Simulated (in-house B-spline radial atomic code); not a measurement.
**Mc⁴²⁺: RPA and G0W0 on different mean-field starts**

Aim: see how far the highest quasi-particle level and the RPA correlation energy of Mc⁴²⁺ depend on the orbitals that they are built on.

Program: an in-house B-spline radial atomic code, version 1. Level of theory: RPA, second order, AC-SOSEX and G0W0 (contour deformation) on a scalar-relativistic mean field, all electrons; no spin-orbit coupling, Breit or QED terms, no two-electron picture change. These are calculated values, not measurements, unless marked.

## Step 1: The atom as given

* element: moscovium (Z = 115)
* charge: +42
* electrons: 73
* configuration: [Xe] 4f14 5d5 (taken from the isoelectronic series)
* Hamiltonian: scalar-relativistic (spin-free one-electron X2C), finite nucleus
* starts: Hartree-Fock, PBE, PBEsol, BHandHLYP, SCAN

Outer shells as boxes (Hund's rule):

Mc42+
```
[Xe] core
4f [↑↓][↑↓][↑↓][↑↓][↑↓][↑↓][↑↓]
5d [↑ ][↑ ][↑ ][↑ ][↑ ]
```

## Step 2: Run with the Hartree-Fock start

The run's settings:

```ini
Z = 115
electrons = 73.0
configuration = [Xe] 4f14 5d5
hamiltonian = x2c
method = hf
lmax = 9
rms_radius = 6.103572572549927
spin_polarised = True
box_radius = 2.38
intervals = 60
```

On the command line:

```console
> python run_gw.py task.json out
```

The settings of every run stand in task.json; they run in order.

Main fields of the result record, rounded:

```text
{
  "status": "converged",
  "energies [hartree]": {
    "mean_field": -49656.18291,
    "exx_total": -49656.18291,
    "exchange": -681.7299797,
    "rpa": -7.2825227,
    "rpa_summed": -7.0724049,
    "direct_second_order": -7.7203844,
    "second_order_exchange": 2.0013766,
    "sosex": 1.9528758
  },
  "rpa_by_multipole [hartree]": [-1.55035, -2.39643, -1.16043, -0.815109, -0.478231, -0.315625, -0.186356, -0.101031, -0.0453302, -0.0169017, -0.00537247, -0.00108818, -0.000138979],
  "polarisability [bohr^3: independent particles, RPA]": [0.0855977, 0.0629268],
  "gap [hartree]": 10.8204,
  "levels [hartree]": [
    {"name": "5d up", "occ": 1, "e": -59.40714, "sx": -4.245623, "vxc": -4.245623, "sc": -0.0327184, "z": 0.9934952, "qp": -59.44417, "tail": -0.004313909},
    {"name": "5p down", "occ": 1, "e": -69.3389, "sx": -4.184469, "vxc": -4.184469, "sc": -0.07201788, "z": 0.9932524, "qp": -69.41499, "tail": -0.004069255},
    {"name": "5d down", "occ": 0, "e": -57.15172, "sx": -1.959298, "vxc": -1.959298, "sc": -0.1412062, "z": 0.9933931, "qp": -57.29721, "tail": -0.00428982}
  ]
}
```

Wall time 5.8 s (1 thread, shared host).

In the record, exx_total is the Hartree-Fock functional on the start's orbitals, rpa_summed the RPA energy up to lmax and rpa the same with the tail beyond it, gap the smallest same-spin excitation energy of the start. For a level, e is the start's value, sx and sc the exchange and correlation self-energies, vxc the start's own term, z the quasi-particle weight, and qp = e + sx − vxc + sc + tail. Deeper levels of weight under 0.85 meet poles of the self-energy and are not shown.

The 5d↑ level moves from -1616.55 to -1617.56 eV (weight 0.99).

The largest part of the RPA energy comes from multipole 1 (34 % of the sum).

## Step 3: Run with the PBE start

Changes to the settings of step 2:

```diff
@@ -4,3 +4,3 @@
 hamiltonian = x2c
-method = hf
+method = pbe,pbe
 lmax = 9
```

Main fields:

```text
{
  "status": "converged",
  "energies [hartree]": {
    "mean_field": -49672.87387,
    "exx_total": -49656.08133,
    "exchange": -681.705676,
    "rpa": -7.5258105,
    "rpa_summed": -7.3134107,
    "direct_second_order": -8.0212611,
    "second_order_exchange": 2.0670917,
    "sosex": 2.0120682
  },
  "rpa_by_multipole [hartree]": [-1.60568, -2.49188, -1.19883, -0.840941, -0.490798, -0.323108, -0.189858, -0.102637, -0.0459176, -0.0170933, -0.00542609, -0.00109757, -0.000139853],
  "polarisability [bohr^3: independent particles, RPA]": [0.100024, 0.0703062],
  "gap [hartree]": 8.984811,
  "levels [hartree]": [
    {"name": "5d up", "occ": 1, "e": -58.51742, "sx": -4.264752, "vxc": -3.378332, "sc": -0.02987116, "z": 0.9919587, "qp": -59.4381, "tail": -0.004381393},
    {"name": "5p down", "occ": 1, "e": -68.46242, "sx": -4.208626, "vxc": -3.333836, "sc": -0.07182966, "z": 0.9917918, "qp": -69.41316, "tail": -0.004126233},
    {"name": "5s down", "occ": 1, "e": -81.08263, "sx": -5.411705, "vxc": -3.943138, "sc": -0.4495431, "z": 0.8615579, "qp": -83.00446, "tail": -0.00371847},
    {"name": "5d down", "occ": 0, "e": -58.08785, "sx": -2.005834, "vxc": -2.95003, "sc": -0.1558742, "z": 0.9917646, "qp": -57.30392, "tail": -0.004398752}
  ]
}
```

Run time: 5.8 s. Hardware: 1 thread, shared host.

The 5d↑ level moves from -1592.34 to -1617.39 eV (weight 0.99).

## Step 4: Run with the PBEsol start

Changes to the settings of step 3:

```diff
@@ -4,3 +4,3 @@
 hamiltonian = x2c
-method = pbe,pbe
+method = pbesol
 lmax = 9
```

Main fields:

```text
{
  "status": "converged",
  "energies [hartree]": {
    "mean_field": -49659.20712,
    "exx_total": -49656.0917,
    "exchange": -681.5592302,
    "rpa": -7.5265222,
    "rpa_summed": -7.3141305,
    "direct_second_order": -8.0223322,
    "second_order_exchange": 2.0670812,
    "sosex": 2.0120244
  },
  "rpa_by_multipole [hartree]": [-1.60617, -2.49198, -1.19891, -0.840978, -0.490819, -0.323113, -0.189858, -0.102634, -0.0459165, -0.0170929, -0.00542577, -0.00109745, -0.000139821],
  "polarisability [bohr^3: independent particles, RPA]": [0.100012, 0.0702858],
  "gap [hartree]": 8.979853,
  "levels [hartree]": [
    {"name": "5d up", "occ": 1, "e": -58.512, "sx": -4.265779, "vxc": -3.372574, "sc": -0.0298468, "z": 0.9919558, "qp": -59.43943, "tail": -0.004382062},
    {"name": "5p down", "occ": 1, "e": -68.46632, "sx": -4.210575, "vxc": -3.337566, "sc": -0.07183992, "z": 0.9917897, "qp": -69.41529, "tail": -0.004127634},
    {"name": "5s down", "occ": 1, "e": -81.08238, "sx": -5.412491, "vxc": -3.941015, "sc": -0.4496118, "z": 0.8615792, "qp": -83.00718, "tail": -0.003718935},
    {"name": "5d down", "occ": 0, "e": -58.09222, "sx": -2.008248, "vxc": -2.955825, "sc": -0.1560073, "z": 0.9917586, "qp": -57.30505, "tail": -0.004402124}
  ]
}
```

Run time: 5.8 s. Hardware: 1 thread, shared host.

Highest level 5d↑: -1592.19 eV in the start, -1617.43 eV after G0W0, weight 0.99.

## Step 5: Run with the BHandHLYP start

Changes to the settings of step 4:

```diff
@@ -4,3 +4,3 @@
 hamiltonian = x2c
-method = pbesol
+method = bhandhlyp
 lmax = 9
```

Main fields:

```text
{
  "status": "converged",
  "energies [hartree]": {
    "mean_field": -49667.80605,
    "exx_total": -49656.15636,
    "exchange": -681.7265824,
    "rpa": -7.401006,
    "rpa_summed": -7.1897642,
    "direct_second_order": -7.8658744,
    "second_order_exchange": 2.0331116,
    "sosex": 1.9815736
  },
  "rpa_by_multipole [hartree]": [-1.57777, -2.44242, -1.17913, -0.827647, -0.484372, -0.319277, -0.188074, -0.10182, -0.0456192, -0.016996, -0.00539883, -0.00109279, -0.000139405],
  "polarisability [bohr^3: independent particles, RPA]": [0.0922473, 0.0664269],
  "gap [hartree]": 9.902268,
  "levels [hartree]": [
    {"name": "5d up", "occ": 1, "e": -58.97584, "sx": -4.254964, "vxc": -3.825471, "sc": -0.0315505, "z": 0.9927936, "qp": -59.44124, "tail": -0.00434743},
    {"name": "5p down", "occ": 1, "e": -68.93276, "sx": -4.196105, "vxc": -3.790916, "sc": -0.07223579, "z": 0.9925804, "qp": -69.41428, "tail": -0.004097468},
    {"name": "5d down", "occ": 0, "e": -57.6531, "sx": -1.981411, "vxc": -2.485173, "sc": -0.1483428, "z": 0.9926425, "qp": -57.30203, "tail": -0.004342132}
  ]
}
```

Wall time 5.6 s (1 thread, shared host).

Highest level 5d↑: -1604.81 eV in the start, -1617.48 eV after G0W0, weight 0.99.

## Step 6: Run with the SCAN start

Changes to the settings of step 5:

```diff
@@ -4,3 +4,3 @@
 hamiltonian = x2c
-method = bhandhlyp
+method = scan,scan
 lmax = 9
```

Main fields:

```text
{
  "status": "converged",
  "energies [hartree]": {
    "mean_field": -49670.61942,
    "exx_total": -49656.1246,
    "exchange": -681.7470872,
    "rpa": -7.4822458,
    "rpa_summed": -7.2711712,
    "direct_second_order": -7.9696732,
    "second_order_exchange": 2.0544235,
    "sosex": 2.0003445
  },
  "rpa_by_multipole [hartree]": [-1.59512, -2.47906, -1.19205, -0.836086, -0.487826, -0.321101, -0.188685, -0.102003, -0.0456303, -0.0169863, -0.00539186, -0.00109099, -0.000139024],
  "polarisability [bohr^3: independent particles, RPA]": [0.0982036, 0.0692875],
  "gap [hartree]": 9.151801,
  "levels [hartree]": [
    {"name": "5d up", "occ": 1, "e": -58.60285, "sx": -4.269019, "vxc": -3.466371, "sc": -0.03007421, "z": 0.9921742, "qp": -59.43991, "tail": -0.0043347},
    {"name": "5p down", "occ": 1, "e": -68.55712, "sx": -4.19912, "vxc": -3.418987, "sc": -0.07212327, "z": 0.9919755, "qp": -69.41346, "tail": -0.004083728},
    {"name": "5d down", "occ": 0, "e": -58.04227, "sx": -2.010531, "vxc": -2.911401, "sc": -0.1536452, "z": 0.9919787, "qp": -57.29941, "tail": -0.004362098}
  ]
}
```

Run time: 4.6 s. Hardware: 1 thread, shared host.

G0W0 moves 5d↑ down by 22.8 eV, to -1617.44 eV.

## Step 7: The members side by side

```tsv
start	level	mean field (eV)	G0W0 (eV)	weight	RPA (hartree)	RPA+SOSEX (hartree)	α, direct RPA (bohr³)	time
Hartree-Fock	5d↑	-1616.55	-1617.56	0.993	-7.28252	-5.32965	0.06293	5.8 s
PBE	5d↑	-1592.34	-1617.39	0.992	-7.52581	-5.51374	0.07031	5.8 s
PBEsol	5d↑	-1592.19	-1617.43	0.992	-7.52652	-5.51450	0.07029	5.8 s
BHandHLYP	5d↑	-1604.81	-1617.48	0.993	-7.40101	-5.41943	0.06643	5.6 s
SCAN	5d↑	-1594.66	-1617.44	0.992	-7.48225	-5.48190	0.06929	4.6 s
```

Times are single runs on a shared host.

## Step 8: Summary of results

| quantity | value |
| --- | --- |
| highest level, mean field (range over the runs) | -1616.55 to -1592.19 eV |
| highest level, G0W0 (range over the runs) | -1617.56 to -1617.39 eV |
| RPA correlation energy | -7.527 to -7.283 hartree |
| RPA+SOSEX | -5.5145 to -5.3296 hartree |

In words: The starts spread the highest level over 24.4 eV; after G0W0 0.17 eV remain, 0.68 % of that. Semilocal starts leave the level too high; G0W0 lowers it by 23 to 25 eV. RPA gives the most correlation on PBEsol and the least on Hartree-Fock (3.2 % apart); over the runs it loosely follows the gap of the start, as smaller excitation energies give more correlation. Spin-orbit coupling, which splits the 5d shell strongly in so heavy an element, is left out.
